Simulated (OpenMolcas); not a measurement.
**A workflow on [WSCl4]− (SMILES [S]=[W-]([Cl])([Cl])([Cl])[Cl])**

Aim: a series of 10 runs (ROHF/ANO-R0, CASSCF(7,8)/ANO-R1, CASPT2[IPEA 0](7,8)/ANO-R1, SC-NEVPT2(7,8)/ANO-R1, MC-PDFT[tOreLYP](7,8)/ANO-R1) of Cl4SW. 

Program for the calculation: OpenMolcas 26.06.

1 further run of the same task is left out (it didn't finish).

## Step 1: Starting point

[WSCl4]− has 6 atoms, charge -1, and is taken as a doublet. SMILES: `[S]=[W-]([Cl])([Cl])([Cl])[Cl]`. Geometry: a GFN2-xTB relaxation, a rough one for these elements and not checked as a minimum.

Bond lengths: W1–S2 2.185 Å, W1–Cl3 2.338 Å, W1–Cl4 2.337 Å, W1–Cl5 2.338 Å, W1–Cl6 2.338 Å. Angles: S2–W1–Cl3 108.1°, S2–W1–Cl4 108.0°, S2–W1–Cl5 108.1°, S2–W1–Cl6 108.0°, Cl3–W1–Cl4 84.5°, Cl3–W1–Cl5 143.9°, Cl3–W1–Cl6 84.4°, Cl4–W1–Cl5 84.4°, Cl4–W1–Cl6 143.9°, Cl5–W1–Cl6 84.5°.

## Step 2: A single-point energy at ROHF/ANO-R0 (sfX2C) (run 1)

The input, step1.inp:

```
>>> EXPORT MOLCAS_PRINT=2
&GATEWAY
XBAS
W.ANO-R0
S.ANO-R0
Cl.ANO-R0
End of Basis
ZMAT
W1
S2 1 2.184835
Cl3 1 2.337994 2 108.06622
Cl4 1 2.336701 2 108.04401 3 -90.03792
Cl5 1 2.33804 2 108.07211 4 -89.94754
Cl6 1 2.337774 2 108.0409 4 179.99102
End of ZMAT
Finite
RX2C
&SEWARD
&SCF
UHF
Charge=-1
Spin=2
PrOrbitals=0
&RASSCF
FileOrb=$Project.UnaOrb
Spin=2
Nactel=1 0 0
Inactive=79
Ras2=1
OutOrbitals=Canonical
OrbListing=Nothing
```

Started as:

```console
$ export MOLCAS_MEM=1860
$ pymolcas step1.inp > step1.log
```

What it wrote, cut to the lines that bear on the results:

```text
--- Start Module: gateway ---
[...]
--- Stop Module: gateway /rc=_RC_ALL_IS_WELL_ ---
[...]
      Basis functions           85
[...]
--- Start Module: scf ---
[...]
       Convergence after  26 Iterations
[...]
::    Total SCF energy                             -18380.7012276354
[...]
      Total spin, S                                     0.6344280228
[...]
--- Stop Module: scf /rc=_RC_ALL_IS_WELL_ ---
[...]
--- Start Module: rasscf ---
[...]
      Number of active orbitals                  1
[...]
      Spin quantum number                      0.5
[...]
      Active orbitals                            1
[...]
      Number of CSFs                             1
[...]
      Number of root(s) required                 1
[...]
      Convergence after 13 iterations
[...]
      printout of CI-coefficients larger than  0.05 for root  1
      energy=  -18380.696715
      conf/sym  1     Coeff  Weight
             1  u   1.00000 1.00000
      Natural orbitals and occupation numbers for root  1
      sym 1:   1.000000
      ************************************************************************************************************************
      *                                                    Final results                                                     *
[...]
::    RASSCF root number  1 Total energy: -18380.69671487
[...]
      Total electronic charge=  159.000000
      Total            charge=   -1.000000
[...]
      Dipole Moment (debye):
      Origin of the operator (angstrom)=    0.0000   -0.0000   -0.0885
                   X= -2.4416E-04               Y=  4.7225E-03               Z=  1.0017E+00           Total=  1.0017E+00
      Center of Charge (angstrom)
[...]
--- Stop Module: rasscf /rc=_RC_ALL_IS_WELL_ ---
[...]
```

It took 39 s on 1 thread of Arm Neoverse V1, shared host; peak memory 0.47 GiB.

## Step 3: The vertical excitations at CASSCF(7,8)/ANO-R1 (sfX2C, RICD fitting, 10 states averaged) (run 2)

The input, step2.inp:

```
>>> EXPORT MOLCAS_PRINT=2

&GATEWAY
 XBAS
 W.ANO-R0
 S.ANO-R0
 Cl.ANO-R0
 End of Basis
 ZMAT
 W1
 S2 1 2.184835
 Cl3 1 2.337994 2 108.06622
 Cl4 1 2.336701 2 108.04401 3 -90.03792
 Cl5 1 2.33804 2 108.07211 4 -89.94754
 Cl6 1 2.337774 2 108.0409 4 179.99102
 End of ZMAT
 FINITE
 RX2C

&SEWARD

&RASSCF
 FILEORB
 $CurrDir/step1.RasOrb
 ALTER
 3
 1 67 77
 1 68 78
 1 69 79
 SPIN
 2
 NACTEL
 7 0 0
 INACTIVE
 76
 RAS2
 8
 CIROOT
 10 10 1
 ORBLISTING
 Nothing
>>> COPY $Project.RunFile RUNFIL1
>>> COPY $Project.RasOrb INPORB

&GATEWAY
 XBAS
 W.ANO-R1
 S.ANO-R1
 Cl.ANO-R1
 End of Basis
 ZMAT
 W1
 S2 1 2.184835
 Cl3 1 2.337994 2 108.06622
 Cl4 1 2.336701 2 108.04401 3 -90.03792
 Cl5 1 2.33804 2 108.07211 4 -89.94754
 Cl6 1 2.337774 2 108.0409 4 179.99102
 End of ZMAT
 RICD
 FINITE
 RX2C

&SEWARD
>>> COPY $Project.RunFile RUNFIL2

&EXPBAS

&RASSCF
 FILEORB
 $Project.ExpOrb
 SPIN
 2
 NACTEL
 7 0 0
 INACTIVE
 76
 RAS2
 8
 CIROOT
 10 10 1
 ORBLISTING
 Nothing
```

Started as:

```console
$ export MOLCAS_MEM=1860
$ pymolcas step2.inp > step2.log
```

What it wrote:

```text
--- Start Module: gateway ---

                                              &GATEWAY

                       available to each process: 1.9 GB of memory, 1 thread

++    Symmetry information:
      ---------------------

                    Character Table for C1

                             E
                    a        1  x, y, xy, Rz, z, xz, Ry, yz, Rx, I
--

++    Basis set information:
      ----------------------

      Basis set label: W.ANO-R...6S4P3D1F.

      Electronic valence basis set:
      ------------------
      Associated Effective Charge  74.000000 au
      Associated Actual Charge     74.000000 au
      Nuclear Model: Finite nucleus - Gaussian distribution
        Gaussian exponent, Xi/bohr**(-2):  1.48137E+08

      Shell  nPrim  nBasis  Cartesian Spherical Contaminant
         s      25       6        X
         p      20       4        X
         d      15       3                 X
         f      10       1                 X

      Basis set label: S.ANO-R...3S2P.

      Electronic valence basis set:
      ------------------
      Associated Effective Charge  16.000000 au
      Associated Actual Charge     16.000000 au
      Nuclear Model: Finite nucleus - Gaussian distribution
        Gaussian exponent, Xi/bohr**(-2):  4.04080E+08

      Shell  nPrim  nBasis  Cartesian Spherical Contaminant
         s      17       3        X
         p      11       2        X

      Basis set label: CL.ANO-R...3S2P.

      Electronic valence basis set:
      ------------------
      Associated Effective Charge  17.000000 au
      Associated Actual Charge     17.000000 au
      Nuclear Model: Finite nucleus - Gaussian distribution
        Gaussian exponent, Xi/bohr**(-2):  3.84638E+08

      Shell  nPrim  nBasis  Cartesian Spherical Contaminant
         s      17       3        X
         p      11       2        X
--

++    Molecular structure info:
      -------------------------

                    ************************************************
                    **** Cartesian Coordinates / bohr, angstrom ****
                    ************************************************

     Center  Label                x              y              z                     x              y              z
        1      W1               0.000000       0.000000       0.000000              0.000000       0.000000       0.000000
        2      S2               0.000000       0.000000       4.128740              0.000000       0.000000       2.184835
        3      CL3              4.200347       0.000000      -1.370145              2.222728       0.000000      -0.725049
        4      CL4             -0.002779       4.198554      -1.367759             -0.001470       2.221779      -0.723787
        5      CL5             -4.200289       0.001066      -1.370603             -2.222697       0.000564      -0.725292
        6      CL6              0.003438      -4.200555      -1.368160              0.001820      -2.222838      -0.723999

                    ***************************************
                    *    InterNuclear Distances / bohr    *
                    ***************************************

               1 W1            2 S2            3 CL3           4 CL4           5 CL5           6 CL6
    1 W1       0.000000
    2 S2       4.128740        0.000000
    3 CL3      4.418168        6.919584        0.000000
    4 CL4      4.415725        6.916601        5.940886        0.000000
    5 CL5      4.418255        6.919913        8.400636        5.936161        0.000000
    6 CL6      4.417753        6.918134        5.937905        8.399111        5.943480        0.000000

                    *******************************************
                    *    InterNuclear Distances / angstrom    *
                    *******************************************

               1 W1            2 S2            3 CL3           4 CL4           5 CL5           6 CL6
    1 W1       0.000000
    2 S2       2.184835        0.000000
    3 CL3      2.337994        3.661686        0.000000
    4 CL4      2.336701        3.660107        3.143781        0.000000
    5 CL5      2.338040        3.661860        4.445425        3.141281        0.000000
    6 CL6      2.337774        3.660919        3.142204        4.444618        3.145154        0.000000
--

            Nuclear Potential Energy           1846.57703734 au

--- Stop Module: gateway /rc=_RC_ALL_IS_WELL_ ---

--- Start Module: seward ---

                                              &SEWARD

                       available to each process: 1.9 GB of memory, 1 thread

               SEWARD will generate:
                  Multipole Moment integrals up to order  2
                  Kinetic Energy integrals
                  Nuclear Attraction integrals (finite nuclei - Gaussian type)
                  One-Electron Hamiltonian integrals
                  Velocity integrals
                  Relativistic X2C integrals
                  Orbital angular momentum around (  0.0001  -0.0001  -0.1673 )
                  Velocity quadrupole around (  0.0001  -0.0001  -0.1673 )
                  Two-Electron Repulsion integrals

                   Integrals are discarded if absolute value <: 1.00E-14
                   Integral cutoff threshold is set to       <: 1.00E-16

            Nuclear Potential Energy           1846.57703734 au

      Basis set specifications :
      Symmetry species         a
      Basis functions           85

--- Stop Module: seward /rc=_RC_ALL_IS_WELL_ ---
--- Module seward spent 24 seconds ---

--- Start Module: rasscf ---

                                              &RASSCF

[... 58 lines left out ...]
      weights                                0.100 0.100 0.100 0.100 0.100 0.100 0.100 0.100 0.100 0.100
[... 54 lines left out ...]
      printout of CI-coefficients larger than  0.05 for root  1
[... 9 lines left out ...]
      energy=  -18380.721354
[... 9 lines left out ...]
      conf/sym  11111111     Coeff  Weight
[... 15 lines left out ...]
      printout of CI-coefficients larger than  0.05 for root  5
[... 9 lines left out ...]
      energy=  -18380.650319
[... 9 lines left out ...]
      conf/sym  11111111     Coeff  Weight
[... 15 lines left out ...]
      printout of CI-coefficients larger than  0.05 for root  9
[... 9 lines left out ...]
      energy=  -18380.642825
[... 13 lines left out ...]
      Natural orbitals and occupation numbers for root  3
[... 11 lines left out ...]
      Natural orbitals and occupation numbers for root  7
[... 12 lines left out ...]
      *                                                    Final results                                                     *
[... 19 lines left out ...]
::    RASSCF root number  1 Total energy: -18380.78869445
[... 3 lines left out ...]
::    RASSCF root number  5 Total energy: -18380.65103139
[... 3 lines left out ...]
::    RASSCF root number  9 Total energy: -18380.64370159
[... 157 lines left out ...]
      Von Neumann Entropy (Root   2) =  1.11737
[... 313 lines left out ...]
      Von Neumann Entropy (Root   4) =  1.37561
[... 312 lines left out ...]
      Von Neumann Entropy (Root   6) =  1.08341
[... 311 lines left out ...]
      Von Neumann Entropy (Root   8) =  2.31062
[... 311 lines left out ...]
      Von Neumann Entropy (Root  10) =  2.37218
[... 158 lines left out ...]
      Natural orbitals for root   3 are written to the RASORB.3 file
[... 3 lines left out ...]
      Natural orbitals for root   7 are written to the RASORB.7 file
[... 3 lines left out ...]
      Spin density orbitals for root   1 are written to the SPDORB.1 file
[... 3 lines left out ...]
      Spin density orbitals for root   5 are written to the SPDORB.5 file
[... 3 lines left out ...]
      Spin density orbitals for root   9 are written to the SPDORB.9 file
[... 261 lines left out ...]
                                         RASSCF iterations: Energy and convergence statistics
[... 22 lines left out ...]
      energy=  -18381.219653
[... 9 lines left out ...]
      conf/sym  11111111     Coeff  Weight
[... 15 lines left out ...]
      printout of CI-coefficients larger than  0.05 for root  4
[... 9 lines left out ...]
      energy=  -18381.076929
[... 9 lines left out ...]
      conf/sym  11111111     Coeff  Weight
[... 15 lines left out ...]
      printout of CI-coefficients larger than  0.05 for root  8
[... 9 lines left out ...]
      energy=  -18381.065067
[... 9 lines left out ...]
      conf/sym  11111111     Coeff  Weight
[... 15 lines left out ...]
      Natural orbitals and occupation numbers for root  4
[... 11 lines left out ...]
      Natural orbitals and occupation numbers for root  8
[... 12 lines left out ...]
++    Final optimization conditions:
[... 17 lines left out ...]
::    RASSCF root number  2 Total energy: -18381.15453711
[... 3 lines left out ...]
::    RASSCF root number  6 Total energy: -18381.07435233
[... 3 lines left out ...]
::    RASSCF root number 10 Total energy: -18381.06503363
[... 185 lines left out ...]
      Dipole Moment (debye):
[... 305 lines left out ...]
      Dipole Moment (debye):
[... 308 lines left out ...]
      Dipole Moment (debye):
[... 309 lines left out ...]
      Dipole Moment (debye):
[... 310 lines left out ...]
      Dipole Moment (debye):
[... 19 lines left out ...]
      Mulliken spin population per centre
      ---------------------------

                W1      S2      CL3     CL4     CL5     CL6
      Total    0.0902  0.8904  0.0092  0.0005  0.0092  0.0005

      Total electronic spin=    1.000000
--

      LoProp population analysis for root number: 10
      -----------------------------------------------

++    LoProp analysis:
      ----------------

++    Static properties:
      ------------------

      LoProp Charges per center

                   W1       S2       CL3      CL4      CL5      CL6
      Nuclear     74.0000  16.0000  17.0000  17.0000  17.0000  17.0000
      Electronic -72.8169 -16.1170 -17.5096 -17.5231 -17.5097 -17.5237

      Total        1.1831  -0.1170  -0.5096  -0.5231  -0.5097  -0.5237
--

      Natural Bond Order analysis for root number: 10

++    Natural Bond Order analysis
      ---------------------------
      Based on LoProp computed density
      -------------------------------------------------------------------------------------
      Atom A       Atom B       Bond Order
      -------------------------------------------------------------------------------------
      NBO located      0.979 non-bonded electrons on atom W1
      NBO located      0.993 non-bonded electrons on atom W1
      NBO located      0.993 non-bonded electrons on atom W1
      NBO located      0.994 non-bonded electrons on atom W1
      NBO located      0.999 non-bonded electrons on atom W1
      NBO located      1.000 non-bonded electrons on atom W1
      NBO located      1.000 non-bonded electrons on atom W1
      NBO located      1.000 non-bonded electrons on atom W1
      NBO located      1.000 non-bonded electrons on atom W1
      NBO located      1.000 non-bonded electrons on atom W1
      NBO located      1.000 non-bonded electrons on atom W1
      NBO located      1.000 non-bonded electrons on atom W1
      NBO located      1.000 non-bonded electrons on atom W1
      NBO located      1.000 non-bonded electrons on atom W1
      NBO located      1.000 non-bonded electrons on atom W1
      NBO located      1.000 non-bonded electrons on atom W1
      NBO located      1.000 non-bonded electrons on atom W1
      NBO located      1.000 non-bonded electrons on atom W1
      NBO located      1.000 non-bonded electrons on atom W1
      NBO located      1.000 non-bonded electrons on atom W1
      NBO located      1.000 non-bonded electrons on atom W1
      NBO located      1.000 non-bonded electrons on atom W1
      NBO located      1.000 non-bonded electrons on atom W1
      NBO located      1.000 non-bonded electrons on atom W1
      NBO located      1.000 non-bonded electrons on atom W1
      NBO located      1.000 non-bonded electrons on atom W1
      NBO located      1.000 non-bonded electrons on atom W1
      NBO located      1.000 non-bonded electrons on atom W1
      NBO located      1.000 non-bonded electrons on atom W1
      NBO located      1.000 non-bonded electrons on atom W1
      NBO located      1.000 non-bonded electrons on atom W1
      NBO located      1.000 non-bonded electrons on atom W1
      NBO located      1.000 non-bonded electrons on atom W1
      NBO located      1.000 non-bonded electrons on atom W1
      NBO located      0.913 non-bonded electrons on atom S2
      NBO located      0.999 non-bonded electrons on atom S2
      NBO located      1.000 non-bonded electrons on atom S2
      NBO located      1.000 non-bonded electrons on atom S2
      NBO located      1.000 non-bonded electrons on atom S2
      NBO located      1.000 non-bonded electrons on atom S2
      NBO located      1.015 non-bonded electrons on atom CL3
      NBO located      0.976 non-bonded electrons on atom CL3
      NBO located      0.999 non-bonded electrons on atom CL3
      NBO located      1.000 non-bonded electrons on atom CL3
      NBO located      1.000 non-bonded electrons on atom CL3
      NBO located      1.000 non-bonded electrons on atom CL3
      NBO located      1.000 non-bonded electrons on atom CL3
      NBO located      1.017 non-bonded electrons on atom CL4
      NBO located      0.976 non-bonded electrons on atom CL4
      NBO located      0.999 non-bonded electrons on atom CL4
      NBO located      1.000 non-bonded electrons on atom CL4
      NBO located      1.000 non-bonded electrons on atom CL4
      NBO located      1.000 non-bonded electrons on atom CL4
      NBO located      1.000 non-bonded electrons on atom CL4
      NBO located      1.015 non-bonded electrons on atom CL5
      NBO located      0.976 non-bonded electrons on atom CL5
      NBO located      0.999 non-bonded electrons on atom CL5
      NBO located      1.000 non-bonded electrons on atom CL5
      NBO located      1.000 non-bonded electrons on atom CL5
      NBO located      1.000 non-bonded electrons on atom CL5
      NBO located      1.000 non-bonded electrons on atom CL5
      NBO located      1.017 non-bonded electrons on atom CL6
      NBO located      0.976 non-bonded electrons on atom CL6
      NBO located      0.999 non-bonded electrons on atom CL6
      NBO located      1.000 non-bonded electrons on atom CL6
      NBO located      1.000 non-bonded electrons on atom CL6
      NBO located      1.000 non-bonded electrons on atom CL6
      NBO located      1.000 non-bonded electrons on atom CL6
      The remaining   13.105 electrons are to be considered as diffuse
--

--

      Average orbitals are written to the RASORB file
      Natural orbitals for root   1 are written to the RASORB.1 file
      Natural orbitals for root   2 are written to the RASORB.2 file
      Natural orbitals for root   3 are written to the RASORB.3 file
      Natural orbitals for root   4 are written to the RASORB.4 file
      Natural orbitals for root   5 are written to the RASORB.5 file
      Natural orbitals for root   6 are written to the RASORB.6 file
      Natural orbitals for root   7 are written to the RASORB.7 file
      Natural orbitals for root   8 are written to the RASORB.8 file
      Natural orbitals for root   9 are written to the RASORB.9 file
      Natural orbitals for root  10 are written to the RASORB.10 file
      Spin density orbitals for root   1 are written to the SPDORB.1 file
      Spin density orbitals for root   2 are written to the SPDORB.2 file
      Spin density orbitals for root   3 are written to the SPDORB.3 file
      Spin density orbitals for root   4 are written to the SPDORB.4 file
      Spin density orbitals for root   5 are written to the SPDORB.5 file
      Spin density orbitals for root   6 are written to the SPDORB.6 file
      Spin density orbitals for root   7 are written to the SPDORB.7 file
      Spin density orbitals for root   8 are written to the SPDORB.8 file
      Spin density orbitals for root   9 are written to the SPDORB.9 file
      Spin density orbitals for root  10 are written to the SPDORB.10 file

--- Stop Module: rasscf /rc=_RC_ALL_IS_WELL_ ---
           step2.rasscf.molden.7 step2.rasscf.molden.8 step2.rasscf.molden.9 step2.rasscf.molden.10 step2.LoProp.molden step2.RasOrb step2.RasOrb.1 step2.RasOrb.2 step2.RasOrb.3
           step2.RasOrb.4 step2.RasOrb.5 step2.RasOrb.6 step2.RasOrb.7 step2.RasOrb.8 step2.RasOrb.9 step2.RasOrb.10 step2.rasscf.h5 step2.SpdOrb.1 step2.SpdOrb.2 step2.SpdOrb.3
           step2.SpdOrb.4 step2.SpdOrb.5 step2.SpdOrb.6 step2.SpdOrb.7 step2.SpdOrb.8 step2.SpdOrb.9 step2.SpdOrb.10 xmldump
--- Module rasscf spent 47 seconds ---

.##################.
.# Happy landing! #.
.##################.

    Timing: Wall=138.50 User=125.61 System=9.51
```

It took 2.3 min on 1 thread of Arm Neoverse V1, shared host; peak memory 0.52 GiB.

The roots found:

```tsv
excited state	energy (eV)
1	1.772
2	1.773
3	2.592
4	3.884
5	3.954
6	3.999
7	4.003
8	4.207
9	4.207
```

Runs 3 to 7 aren't shown in full; the table further down has their settings and results.

(Continued in part 2 of 2.)
